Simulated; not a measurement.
# Ta5O: what a guessed cell relaxes into, part 2 of 3

The task: take a trial cell of Ta5O to zero force and stress.

DFT PBE, scalar-relativistic, plane waves, PAW.

## (4) Coarse relaxation

input.yaml reads:

```yaml
crystal:
  lattice:
    - [0.0, 3.51021577, 3.51021577]
    - [3.51021577, 0.0, 3.51021577]
    - [3.51021577, 3.51021577, 0.0]
  atoms:
    - { symbol: Ta, position: [0.75, 0.75, 0.75] }
    - { symbol: Ta, position: [0.375, 0.375, 0.875] }
    - { symbol: Ta, position: [0.375, 0.875, 0.375] }
    - { symbol: Ta, position: [0.875, 0.375, 0.375] }
    - { symbol: Ta, position: [0.375, 0.375, 0.375] }
    - { symbol: O, position: [0.0, 0.0, 0.0] }
basis:
  ecutwfc: 420
kpoints:
  mp_grid: { grid: [4, 4, 4] }
hamiltonian:
  xc: pbe
scf:
  occupations: { method: gaussian, width: 0.1 }
  lower_state_search: "off"
output:
  forces: true
  stress: true
  eigenvalues: true
relax:
  adjacent_minimum: "off"
  f_tol: 0.04
  max_steps: 70
  cell: { stress_tol: 0.4 }
```

Run with:

```sh
$ dft run input.yaml --threads 1 --pin off --max-ram 2560MiB --backend cpu --events-out ev --progress --plain --runs-dir out
```

The log of the run:

```text
Warning: RAYON_NUM_THREADS=1 ignored (pool sized by the plan → 1); use --threads N
Engine: dft, x86_64-unknown-linux-gnu
Pseudopotentials: kind: paw
Pseudopotential: Ta, paw, valence charge 13, recommended cutoff 420 eV (normal), Ta.paw
Pseudopotential: O, paw, valence charge 6, recommended cutoff 420 eV (normal), O.paw
Functional definition: PBE
  parameter kappa = 0.804
  parameter beta = 0.06672455060314922
  exchange = pbe_x(kappa = kappa, mu = beta*pi^2/3)
  correlation = pbe_c(beta = beta)
Crystal: 6 atoms, lattice volume = 86.503 Å³
Basis set: ecut = 420 eV, 1687 PW (Γ), exchange–correlation on 72×72×72 points (8 copies of the dense FFT grid, shifted against one another)
Bands: 43, of which v1, the nominal top of the filled ones, is band 36 counted from 1 (35 counted from 0)
Symmetry: 24 space group operations
Space group: F-43m (ITA 216), of the structure as read, at distance tolerance 4.4e-5 Å
k-points: 8 of 64 (time reversal used)
Non-local potential: Ta, projectors of the file, l = 0: 3, l = 1: 2, l = 2: 2, l = 3: 1
Non-local potential: O, projectors of the file, l = 0: 2, l = 1: 2, l = 2: 1
PAW form: soft (Blöchl's): semilocal exchange-correlation on the pseudo side does not see the compensation charge
PAW one-centre angular grid: Ta, 590 points (default); XC on 64 Gauss nodes
PAW one-centre angular grid: O, 110 points (default); XC on 64 Gauss nodes
Initial density: superposition of atomic densities (neutral atoms: chi_scale 0, normalization atom), corrected by the library's trained network
Initial wavefunctions: pseudopotential atomic-orbital guess
Functional: x = pbe(κ = 0.804, μ = 0.2195149727645171), c = pbe(β = 0.06672455060314922)
SCF iter   1: F=—  HF=-50216.724208 eV  |F-HF|=—  |Δ(HF+E_count)|=         —  Δρ=2.60e-2  dr2=7.28e-1  ethr=1.77e-3  ⟨swp⟩=6.5  Hψ=1394  notcnv=0
preconditioner: auto → Kerker (q_TF=auto, 2.640 Å⁻¹)  [metal: Δε(μ)=0.035 eV  Ē_g=5.716 eV  σ=0.100 eV  W_gap=0.19  n_scr=26 (ndim 8)  ℏωp=22.2 eV  f_vac=0.000  D(μ)=11.49/eV (n_scr^D=168)]
SCF iter   2: F=—  HF=-50216.650165 eV  |F-HF|=—  |Δ(HF+E_count)|=   7.40e-2  Δρ=1.18e-2  dr2=1.67e-1  ethr=1.03e-3  ⟨swp⟩=2.0  Hψ=433  notcnv=0  defer=5
SCF iter   3: F=—  HF=-50216.627610 eV  |F-HF|=—  |Δ(HF+E_count)|=   2.26e-2  Δρ=1.52e-3  dr2=2.67e-3  ethr=2.36e-4  ⟨swp⟩=2.0  Hψ=464  notcnv=0  defer=5
SCF iter   4: F=—  HF=-50216.627088 eV  |F-HF|=—  |Δ(HF+E_count)|=   5.21e-4  Δρ=2.64e-4  dr2=5.00e-5  ethr=3.76e-6  ⟨swp⟩=2.0  Hψ=448  notcnv=0  defer=5
SCF iter   5: F=—  HF=-50216.627092 eV  |F-HF|=—  |Δ(HF+E_count)|=   3.58e-6  Δρ=7.16e-5  dr2=7.76e-6  ethr=7.04e-8  ⟨swp⟩=2.0  Hψ=460  notcnv=0  defer=6
SCF iter   6: F=—  HF=-50216.627091 eV  |F-HF|=—  |Δ(HF+E_count)|=   1.01e-6  Δρ=1.40e-5  dr2=1.82e-7  ethr=1.09e-8  ⟨swp⟩=2.0  Hψ=453  notcnv=0  defer=6
SCF iter   7: F=-50216.627091 eV  HF=-50216.627091 eV  |F-HF|=1.65e-9  |Δ(HF+E_count)|=   1.17e-8  Δρ=3.32e-6  dr2=1.00e-8  ethr=1.41e-10  ⟨swp⟩=10.0  Hψ=1339  notcnv=0
SCF 1 converged in 7 iterations: F = -50216.627091 eV  dr2 = 1.00e-8
relax step   1: F+E_penalty+E_count = -50216.62709091 eV  Δ(F+E_penalty+E_count) = +0.000e0 eV  max|allowed force component| = 3.975e-1 eV/Å  Δτ_max = 0.0000 Å  P = +62.073 GPa  Ω = 86.503 Å³  (7 SCF iters, dr2 threshold 1.00e-7 eV, accepted)
Crystal: 6 atoms, lattice volume = 99.780 Å³
Basis set: ecut = 420 eV, 1917 PW (Γ), exchange–correlation on 72×72×72 points (8 copies of the dense FFT grid, shifted against one another)
Initial density: handed on by an earlier stage of this run
Initial wavefunctions: those handed on with the density
SCF iter   1: F=—  HF=-50220.616513 eV  |F-HF|=—  |Δ(HF+E_count)|=         —  Δρ=4.96e-2  dr2=4.47e0  ethr=3.10e-3  ⟨swp⟩=9.0  Hψ=1454  notcnv=0
preconditioner: auto → Kerker (q_TF=auto, 2.578 Å⁻¹)  [metal: Δε(μ)=0.023 eV  Ē_g=5.327 eV  σ=0.100 eV  W_gap=0.13  n_scr=26 (ndim 8)  ℏωp=20.7 eV  f_vac=0.000  D(μ)=9.65/eV (n_scr^D=136)]
SCF iter   2: F=—  HF=-50220.215790 eV  |F-HF|=—  |Δ(HF+E_count)|=   4.01e-1  Δρ=2.21e-2  dr2=1.27e0  ethr=3.10e-3  ⟨swp⟩=2.0  Hψ=438  notcnv=0  defer=3
SCF iter   3: F=—  HF=-50220.006874 eV  |F-HF|=—  |Δ(HF+E_count)|=   2.09e-1  Δρ=4.81e-3  dr2=8.31e-2  ethr=1.78e-3  ⟨swp⟩=2.1  Hψ=379  notcnv=0  defer=5
SCF iter   4: F=—  HF=-50219.984172 eV  |F-HF|=—  |Δ(HF+E_count)|=   2.27e-2  Δρ=1.80e-3  dr2=3.31e-3  ethr=1.17e-4  ⟨swp⟩=1.5  Hψ=412  notcnv=0  defer=6
SCF iter   5: F=—  HF=-50219.983712 eV  |F-HF|=—  |Δ(HF+E_count)|=   4.59e-4  Δρ=2.73e-4  dr2=8.20e-5  ethr=4.67e-6  ⟨swp⟩=2.0  Hψ=455  notcnv=0  defer=6
SCF iter   6: F=—  HF=-50219.983736 eV  |F-HF|=—  |Δ(HF+E_count)|=   2.33e-5  Δρ=3.75e-5  dr2=1.46e-6  ethr=1.16e-7  ⟨swp⟩=2.0  Hψ=463  notcnv=0  defer=6
SCF iter   7: F=-50219.983736 eV  HF=-50219.983736 eV  |F-HF|=1.51e-9  |Δ(HF+E_count)|=   3.79e-7  Δρ=7.49e-6  dr2=5.28e-8  ethr=8.45e-10  ⟨swp⟩=9.5  Hψ=1417  notcnv=0
SCF 2 converged in 7 iterations: F = -50219.983736 eV  dr2 = 5.28e-8
relax step   2: F+E_penalty+E_count = -50219.98373593 eV  Δ(F+E_penalty+E_count) = -3.357e0 eV  max|allowed force component| = 4.153e-1 eV/Å  Δτ_max = 0.0095 Å  P = +22.076 GPa  Ω = 99.780 Å³  energy of the carried Pulay correction = -1.721e-2 eV  (7 SCF iters, dr2 threshold 6.00e-7 eV, accepted)
Crystal: 6 atoms, lattice volume = 109.147 Å³
Basis set: ecut = 420 eV, 2109 PW (Γ), exchange–correlation on 72×72×72 points (8 copies of the dense FFT grid, shifted against one another)
iter 1 solved again at ethr=3.07e-3 eV; its pass at ethr=3.10e-3 eV (dr2=2.18e0 eV) is discarded
SCF iter   1: F=—  HF=-50221.013255 eV  |F-HF|=—  |Δ(HF+E_count)|=         —  Δρ=3.32e-2  dr2=2.17e0  ethr=3.07e-3  ⟨swp⟩=1.0  Hψ=1611  notcnv=0
preconditioner: auto → Kerker (q_TF=auto, 2.540 Å⁻¹)  [metal: Δε(μ)=0.040 eV  Ē_g=4.901 eV  σ=0.100 eV  W_gap=0.22  n_scr=26 (ndim 8)  ℏωp=19.8 eV  f_vac=0.000  D(μ)=7.12/eV (n_scr^D=64)]
SCF iter   2: F=—  HF=-50220.839822 eV  |F-HF|=—  |Δ(HF+E_count)|=   1.73e-1  Δρ=1.49e-2  dr2=5.87e-1  ethr=3.05e-3  ⟨swp⟩=1.6  Hψ=355  notcnv=0
SCF iter   3: F=—  HF=-50220.758607 eV  |F-HF|=—  |Δ(HF+E_count)|=   8.12e-2  Δρ=2.72e-3  dr2=2.91e-2  ethr=8.26e-4  ⟨swp⟩=1.9  Hψ=416  notcnv=0
SCF iter   4: F=—  HF=-50220.751212 eV  |F-HF|=—  |Δ(HF+E_count)|=   7.39e-3  Δρ=1.05e-3  dr2=1.32e-3  ethr=4.10e-5  ⟨swp⟩=2.0  Hψ=423  notcnv=0
SCF iter   5: F=—  HF=-50220.751068 eV  |F-HF|=—  |Δ(HF+E_count)|=   1.44e-4  Δρ=1.51e-4  dr2=2.35e-5  ethr=1.86e-6  ⟨swp⟩=2.0  Hψ=458  notcnv=0
SCF iter   6: F=—  HF=-50220.751096 eV  |F-HF|=—  |Δ(HF+E_count)|=   2.80e-5  Δρ=2.24e-5  dr2=3.42e-7  ethr=8.45e-10  ⟨swp⟩=7.6  Hψ=1648  notcnv=0
SCF iter   7: F=-50220.751096 eV  HF=-50220.751096 eV  |F-HF|=6.85e-9  |Δ(HF+E_count)|=   2.46e-7  Δρ=4.63e-6  dr2=2.05e-8  ethr=4.81e-10  ⟨swp⟩=2.1  Hψ=1114  notcnv=0
SCF 3 converged in 7 iterations: F = -50220.751096 eV  dr2 = 2.05e-8
relax step   3: F+E_penalty+E_count = -50220.75109621 eV  Δ(F+E_penalty+E_count) = -7.674e-1 eV  max|allowed force component| = 1.480e-1 eV/Å  Δτ_max = 0.0130 Å  P = +4.741 GPa  Ω = 109.147 Å³  energy of the carried Pulay correction = -2.796e-2 eV  (7 SCF iters, dr2 threshold 6.00e-7 eV, accepted)
[... 11 lines left out ...]
relax step   4: F+E_penalty+E_count = -50220.79930629 eV  Δ(F+E_penalty+E_count) = -4.821e-2 eV  max|allowed force component| = 5.199e-2 eV/Å  Δτ_max = 0.0052 Å  P = +0.551 GPa  Ω = 112.067 Å³  energy of the carried Pulay correction = -3.111e-2 eV  (6 SCF iters, dr2 threshold 6.00e-7 eV, accepted)
[... 11 lines left out ...]
relax step   5: F+E_penalty+E_count = -50220.79997063 eV  Δ(F+E_penalty+E_count) = -6.643e-4 eV  max|allowed force component| = 1.605e-2 eV/Å  Δτ_max = 0.0015 Å  P = -0.008 GPa  Ω = 112.500 Å³  energy of the carried Pulay correction = -3.157e-2 eV  (6 SCF iters, dr2 threshold 6.00e-7 eV, accepted)
[... 11 lines left out ...]
relax step   6: F+E_penalty+E_count = -50220.89975411 eV  Δ(F+E_penalty+E_count) = -9.978e-2 eV  max|allowed force component| = 1.667e-2 eV/Å  Δτ_max = 0.0000 Å  P = +0.933 GPa  Ω = 112.500 Å³  stress off target by 9.33e-1 GPa  SCF on the basis re-selected at this cell (its energy is not comparable with the rows above)  (6 SCF iters)
[... 13 lines left out ...]
relax step   7: F+E_penalty+E_count = -50220.90123450 eV  Δ(F+E_penalty+E_count) = -1.480e-3 eV  max|allowed force component| = 1.046e-2 eV/Å  Δτ_max = 0.0015 Å  P = +0.092 GPa  Ω = 113.168 Å³  energy of the carried Pulay correction = -6.817e-4 eV  (6 SCF iters, dr2 threshold 6.00e-7 eV, accepted)
iter 1 solved again at ethr=8.81e-8 eV; its pass at ethr=3.10e-3 eV (dr2=6.26e-5 eV) is discarded
SCF iter   1: F=—  HF=-50220.901760 eV  |F-HF|=—  |Δ(HF+E_count)|=         —  Δρ=1.13e-4  dr2=3.91e-7  ethr=8.81e-8  ⟨swp⟩=3.9  Hψ=2256  notcnv=0
preconditioner: auto → Kerker (q_TF=auto, 2.524 Å⁻¹)  [metal: Δε(μ)=0.078 eV  Ē_g=4.638 eV  σ=0.100 eV  W_gap=0.38  n_scr=26 (ndim 8)  ℏωp=19.4 eV  f_vac=0.000  D(μ)=5.86/eV (n_scr^D=58)]
SCF iter   2: F=—  HF=-50220.901809 eV  |F-HF|=—  |Δ(HF+E_count)|=   4.94e-5  Δρ=5.74e-5  dr2=9.07e-8  ethr=5.50e-10  ⟨swp⟩=2.0  Hψ=511  notcnv=0
iter 3 did not close the SCF: its close was put off for the readings that it lacked (scf_convergence_deferred on its scf_iter line)
SCF iter   3: F=-50220.901824 eV  HF=-50220.901824 eV  |F-HF|=2.56e-8  |Δ(HF+E_count)|=   1.53e-5  Δρ=2.49e-6  dr2=8.21e-10  ethr=1.28e-10  ⟨swp⟩=2.0  Hψ=405  notcnv=0
iter 4 did not close the SCF: its close was put off for the readings that it lacked (scf_convergence_deferred on its scf_iter line)
SCF iter   4: F=-50220.901824 eV  HF=-50220.901824 eV  |F-HF|=1.46e-11  |Δ(HF+E_count)|=   2.60e-8  Δρ=1.42e-7  dr2=2.26e-11  ethr=1.16e-12  ⟨swp⟩=2.2  Hψ=445  notcnv=0
iter 5 did not close the SCF: its close was put off for the readings that it lacked (scf_convergence_deferred on its scf_iter line)
SCF iter   5: F=-50220.901824 eV  HF=-50220.901824 eV  |F-HF|=7.28e-12  |Δ(HF+E_count)|=  7.28e-12  Δρ=5.24e-8  dr2=2.82e-12  ethr=1.00e-12  ⟨swp⟩=1.0  Hψ=344  notcnv=0
iter 6 did not close the SCF: its close was put off for the readings that it lacked (scf_convergence_deferred on its scf_iter line)
SCF iter   6: F=-50220.901824 eV  HF=-50220.901824 eV  |F-HF|=4.37e-11  |Δ(HF+E_count)|=  2.91e-11  Δρ=1.05e-8  dr2=2.17e-13  ethr=1.00e-12  ⟨swp⟩=1.0  Hψ=344  notcnv=0
SCF iter   7: F=-50220.901824 eV  HF=-50220.901824 eV  |F-HF|=1.46e-11  |Δ(HF+E_count)|=  1.46e-11  Δρ=2.02e-9  dr2=9.16e-15  ethr=1.00e-12  ⟨swp⟩=1.4  Hψ=750  notcnv=0
SCF 8 converged in 7 iterations: F = -50220.901824 eV  dr2 = 9.16e-15
relax step   8: F+E_penalty+E_count = -50220.90182425 eV  Δ(F+E_penalty+E_count) = -5.898e-4 eV  max|allowed force component| = 1.047e-2 eV/Å  Δτ_max = 0.0000 Å  P = +0.094 GPa  Ω = 113.168 Å³  stress off target by 9.38e-2 GPa  SCF on the basis re-selected at this cell (its energy is not comparable with the rows above)  (7 SCF iters)
basis re-selected at this cell: Δ(F+E_penalty+E_count) = -5.898e-4 eV, ΔP = +0.001 GPa vs the last step (what re-selecting the basis moved, of the pressure what is left beyond the Pulay correction that the steps carried, after the strain that the cell walked since its last selection, with what the two solves' SCF thresholds leave and, on support functions, any second-order correction that the steps lacked; it is no measure of the basis error at this ecutwfc). This SCF's stress stands 9.38e-2 GPa from its target on what of the cell is left free (relax.cell.stress_tol is 4.00e-1 GPa) and its largest allowed force component is 1.05e-2 eV/Å (relax.f_tol is 4.00e-2 eV/Å): within both
SCF converged after 7 iterations
Free energy (F): -50220.901824 eV
Harris-Foulkes:  -50220.901824 eV  (|F-HF|=1.46e-11)
Internal energy: -50220.872509 eV  (E = F + TS)
E sigma→0 (E₀):  -50220.887167 eV
Entropy (-TS):   -0.029315 eV (-4.886 meV/atom)
Fermi energy:    15.148515 eV
--- Per-component energies (eV) ---
  E_band       = -731.929783
  E_kinetic    = 1992.512703
  E_local      = -3834.166096  (includes V_loc(G=0)·N_el)
  E_nonlocal   = 125.663548
  E_hartree    = 1343.781213
  E_xc         = -1160.065686
  E_vxc        = -1106.332873  (∫ρ·V_xc dr)
  E_paw        = -42138.996583  (= ΣΔE_a)
  E_vpaw       = -597.172405  (= ΣTr[D̂ρ^β])
  E_aug_tail   = 0.002912  (compensation charges beyond the density's cutoff)
  E_ewald      = -6549.604521
  E_smearing   = -0.029315  (= −TS)
  E_closure    = 0.000000  (closes the sum)
  Σ components = -50220.901824   (vs F -50220.901824, Δ=0.00e0)
--- Forces (eV/Å), atoms counted from 1 ---
  atom   1  Ta     0.00000000     0.00000000     0.00000000
  atom   2  Ta     0.01046765     0.01046765    -0.01046765
  atom   3  Ta     0.01046765    -0.01046765     0.01046765
  atom   4  Ta    -0.01046765     0.01046765     0.01046765
  atom   5  Ta    -0.01046765    -0.01046765    -0.01046765
  atom   6  O     -0.00000000     0.00000000     0.00000000
  max |Σ_I F_I| component: 4.16e-17 eV/Å
--- Stress (GPa, compression-positive) ---
        0.093784       0.000000       0.000000
        0.000000       0.093784       0.000000
        0.000000       0.000000       0.093784
  P = ⅓ Tr σ = 0.0938 GPa (0.938 kbar)
--- Band table (eV; the first three rows and the last of 8) ---
  k-point 0: bands = ["-53.1919", "-52.4311", "-52.2338", "-52.2338", "-52.2338", "-20.1778", "-19.6748", "-19.6748", "-19.6748", "-19.3365", "-19.3365", "-19.3365", "-19.1794", "-19.1794", "-18.4777", "-18.4777", "-18.4777", "-18.1014", "-18.1014", "-18.1014", "-1.9323", "7.9775", "10.4163", "11.3281", "11.3281", "11.3281", "11.4919", "11.4919", "11.4919", "13.3543", "13.3543", "14.1078", "14.1078", "14.1078", "15.2474", "15.2474", "15.9971", "15.9971", "15.9971", "18.7233", "18.7233", "18.7233", "18.7679"]
  k-point 1: bands = ["-53.1917", "-52.4121", "-52.2534", "-52.2338", "-52.2338", "-20.0255", "-19.6645", "-19.6645", "-19.6361", "-19.3116", "-19.2931", "-19.2931", "-19.1168", "-19.1168", "-18.5802", "-18.5802", "-18.4775", "-18.3679", "-18.1311", "-18.1311", "-1.9204", "8.4999", "10.5498", "11.4205", "11.4205", "11.4486", "11.9778", "11.9778", "12.2553", "13.5410", "13.5410", "13.6104", "13.9467", "13.9467", "15.3082", "15.3082", "15.4167", "16.1038", "16.1038", "17.0556", "18.0151", "18.0151", "18.2737"]
  k-point 2: bands = ["-53.1916", "-52.3866", "-52.2796", "-52.2337", "-52.2337", "-19.8706", "-19.6603", "-19.6603", "-19.5890", "-19.2516", "-19.2516", "-19.1183", "-18.9501", "-18.9501", "-18.8135", "-18.7861", "-18.7861", "-18.4774", "-18.1533", "-18.1533", "-1.9093", "9.1676", "10.5840", "11.5942", "11.5942", "12.0525", "12.4213", "12.4213", "12.6827", "13.4725", "13.4725", "13.9645", "14.3443", "14.3443", "14.3716", "14.9735", "15.2656", "15.2656", "16.3017", "16.3017", "17.1800", "17.1800", "18.0311"]
  k-point 7: bands = ["-53.1915", "-52.3568", "-52.3100", "-52.2337", "-52.2337", "-19.6498", "-19.6463", "-19.6155", "-19.5480", "-19.3556", "-19.2216", "-19.1419", "-18.9838", "-18.9542", "-18.8327", "-18.8063", "-18.6169", "-18.6093", "-18.2746", "-18.2699", "-1.9034", "10.4423", "10.7191", "10.7591", "12.1555", "12.2948", "12.3364", "12.7971", "13.2228", "13.4109", "13.5230", "13.6559", "13.7283", "14.3264", "14.3782", "15.2758", "15.4273", "15.6061", "15.6581", "16.2057", "16.3483", "16.6236", "17.0225"]
--- Relaxed structure (6 steps of the walk, 6 accepted, 2 SCFs on fresh bases) ---
  F+E_penalty+E_count = -50220.90182425 eV   max|allowed force component| = 1.047e-2 eV/Å   (the final SCF, on the basis selected at the relaxed cell)
  cell:  # Å, volume = 113.1681 Å³
    - [-3.0317463595728763e-33, 3.8391170681215887, 3.8391170681215887]
    - [3.8391170681215887, 2.9298389189149644e-33, 3.8391170681215887]
    - [3.8391170681215887, 3.8391170681215887, 2.1910099741451038e-33]
  atoms:
    - { symbol: Ta, position: [0.7499999999999999, 0.7499999999999999, 0.7499999999999999] }
    - { symbol: Ta, position: [0.3775189262296939, 0.3775189262296939, 0.8674432213109178] }
    - { symbol: Ta, position: [0.3775189262296939, 0.8674432213109178, 0.37751892622969396] }
    - { symbol: Ta, position: [0.8674432213109178, 0.3775189262296939, 0.37751892622969396] }
    - { symbol: Ta, position: [0.3775189262296939, 0.3775189262296939, 0.3775189262296939] }
    - { symbol: O, position: [-3.603489407622325e-20, -9.780899820689599e-20, 2.0591368043555625e-20] }
```

It took 62 s on 1 thread of AMD EPYC (Zen 3), shared host; peak memory 0.37 GiB.

Step by step:

```
step  E - E(step 1) (eV/cell)  largest force component (eV/Å)  pressure (GPa)  volume (Å³)
   1                   0.0000                          0.3975           62.07        86.50
   2                  -3.3566                          0.4153           22.08        99.78
   3                  -4.1240                          0.1480            4.74       109.15
   4                  -4.1722                          0.0520            0.55       112.07
   5                  -4.1729                          0.0160           -0.01       112.50
   6                  -4.2727                          0.0167            0.93       112.50
   7                  -4.2741                          0.0105            0.09       113.17
   8                  -4.2747                          0.0105            0.09       113.17
```

Step 1 is the start. Steps 6, 8 each repeat the geometry before them on a plane-wave basis chosen anew, so the energy can jump there without any move.

Lengths and angles in the start's conventional setting:

|  | before | after | change |
| --- | --- | --- | --- |
| a (Å) | 7.020 | 7.678 | +9.4 % |
| b (Å) | 7.020 | 7.678 | +9.4 % |
| c (Å) | 7.020 | 7.678 | +9.4 % |
| volume (Å³/atom) | 14.42 | 18.86 | +30.8 % |
| shortest distance (Å) | 2.482 | 2.660 | +7.2 % |
| space group (0.01 Å) | F-43m | F-43m | same |

Forces and stress were held to the start's 24 operations: a distortion of lower symmetry was not tested.

## (5) Spin check on a coarse mesh

input.yaml reads:

```yaml
crystal:
  lattice:
    - [0.0, 3.8391170681, 3.8391170681]
    - [3.8391170681, 0.0, 3.8391170681]
    - [3.8391170681, 3.8391170681, 0.0]
  atoms:
    - { symbol: Ta, position: [0.25, 0.25, 0.25], spin: 1.0 }
    - { symbol: Ta, position: [0.6224810738, 0.6224810738, 0.6224810738], spin: 1.0 }
    - { symbol: Ta, position: [0.1325567787, 0.6224810738, 0.6224810738], spin: 1.0 }
    - { symbol: Ta, position: [0.6224810738, 0.6224810738, 0.1325567787], spin: 1.0 }
    - { symbol: Ta, position: [0.6224810738, 0.1325567787, 0.6224810738], spin: 1.0 }
    - { symbol: O, position: [0.0, 0.0, 0.0] }
basis:
  ecutwfc: 420
kpoints:
  mp_grid: { grid: [4, 4, 4] }
hamiltonian:
  xc: pbe
scf:
  occupations: { method: gaussian, width: 0.1 }
  lower_state_search: "off"
output:
  forces: true
  stress: true
  eigenvalues: true
  populations: true
magnetization:
  spin_polarized: true
```

Run with:

```sh
$ dft run input.yaml --threads 1 --pin off --max-ram 2560MiB --backend cpu --events-out ev --progress --plain --runs-dir out
```

The log of the run, cut to the lines that bear on the results:

```text
[...]
SCF converged after 17 iterations
Magnetization: 0.0000 μB (35.5000 up, 35.5000 down)
Absolute magnetization: 0.0000 μB (∫|ρ↑−ρ↓|, with the PAW one-centre terms)
Spin contamination: 0.0000 ħ² per cell (⟨S²⟩ above its minimum at these occupations)
[...]
       -0.000000       0.093776      -0.000000
        0.000000      -0.000000       0.093776
  P = ⅓ Tr σ = 0.0938 GPa (0.938 kbar)
--- Band table (eV; the first three rows and the last of 16) ---
[...]
--- Löwdin populations: 6 sites ---
  site symbol       q [e]    m [muB]
     0     Ta     12.5446     0.0000
     1     Ta     12.8511     0.0000
     2     Ta     12.8511     0.0000
     3     Ta     12.8511     0.0000
     4     Ta     12.8511     0.0000
     5      O      6.6340     0.0000
  spilling = 0.005874 (of n_electrons = 71.000000)
```

Wall time 33 s (1 thread of AMD EPYC (Zen 3), shared host); peak memory 0.41 GiB.

By site:

```csv
atom,Löwdin electrons
Ta1,12.54
Ta2,12.85
Ta3,12.85
Ta4,12.85
Ta5,12.85
O6,6.63
```

The Löwdin counts miss 0.42 of the 71 electrons, which the atomic orbitals do not span, so they are no charges.

The same cell is solved with trial moments on Ta. The largest site moment that stays is 0.00 μB and the cell's total 0.00 μB. The workflow keeps spin only above 0.25 μB on a site, so the next run goes without spin.

[end of part 2 of 3]
